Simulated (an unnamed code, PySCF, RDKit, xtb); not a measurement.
**C4H7NOS2: ranking a sample of isomers**

Which of a sample of isomers of C4H7NOS2 is the most stable in the gas at 298.15 K, and what are its properties? The sample is small against all isomers, and the most stable one of this formula need not be in it.

Plan: many cheap relaxations first (GFN2-xTB), then density-functional screening, relaxation at B3LYP/def2-SVP, vibrations (at GFN2-xTB) and a final energy. The numbers are computed, not measured.

## 1. Drawing up candidates

Isomers were taken from a list of plausible structures; this is a sample, not all of them. That gives 7 candidates.

| label | SMILES | spin |
| --- | --- | --- |
| c052 | CO[C@H](C#N)SSC | singlet |
| c348 | CC(=S)SCC(N)=O | singlet |
| c608 | CSC[S@](=O)CC#N | singlet |
| c611 | NC(=O)C1SCCS1 | singlet |
| c770 | C[S@](=O)CSCC#N | singlet |
| c806 | N=C[C@@H]1OCSCS1 | singlet |
| c835 | NC(=O)[C@@H]1CSCS1 | singlet |

Candidates are built by distance geometry, with a force field where one applies, in up to four conformers (letters a to d).

**Question.** With final energies at CCSD(T)/def2-SVP + MP2/def2-TZVPP - MP2/def2-SVP, which structure will this search put lowest in free energy, and by what margin?

| quantity | value |
| --- | --- |
| lowest structure found | NC(=O)[C@@H]1CSCS1, singlet |
| next finalist | NC(=O)C1SCCS1, singlet, 3.1 kcal/mol higher in G |
| share at equilibrium, among the finalists | 99.0 % |
| dipole moment (PBE0/def2-SVPD) | 2.82 D |
| HOMO energy (PBE0/def2-SVPD) | -6.83 eV |
| LUMO energy (PBE0/def2-SVPD) | -0.51 eV |
| HOMO–LUMO gap (PBE0/def2-SVPD) | 6.31 eV |
| lowest excitation (TD-PBE0/def2-SVPD) | 4.84 eV (f = 0.001) |
| strongest of the states computed, same level | 6.34 eV (f = 0.022) |
| lowest triplet excitation, same level, Tamm-Dancoff | 4.42 eV |
| vertical ionisation energy | 8.64 eV |
| vertical electron affinity | -0.89 eV (unbound: the value depends on the basis) |
| vertical triplet less singlet | +4.55 eV |

The search ends on `NC(=O)[C@@H]1CSCS1`. The margin of 3.1 kcal/mol over the next finalist is beyond the usual error of the last level; it says nothing of structures that weren't ranked. GFN2-xTB, HF/STO-3G, HF/def2-SVP and MP2/def2-SVP already put its bonding pattern lowest among the structures in one piece; r2SCAN-D4/def2-SVP and B3LYP/def2-SVP favour the singlet CC(=S)SCC(N)=O. 6 minima inside the window were never screened. The search is not exhaustive (a finite list of starts, one conformer a finalist), so a lower isomer can't be ruled out. Only 7 drawn patterns were tried, so whole families of isomers are missing, and the result ranks this sample alone. The lowest isomer need not be the one that is made and kept in a bottle, which depends on barriers.
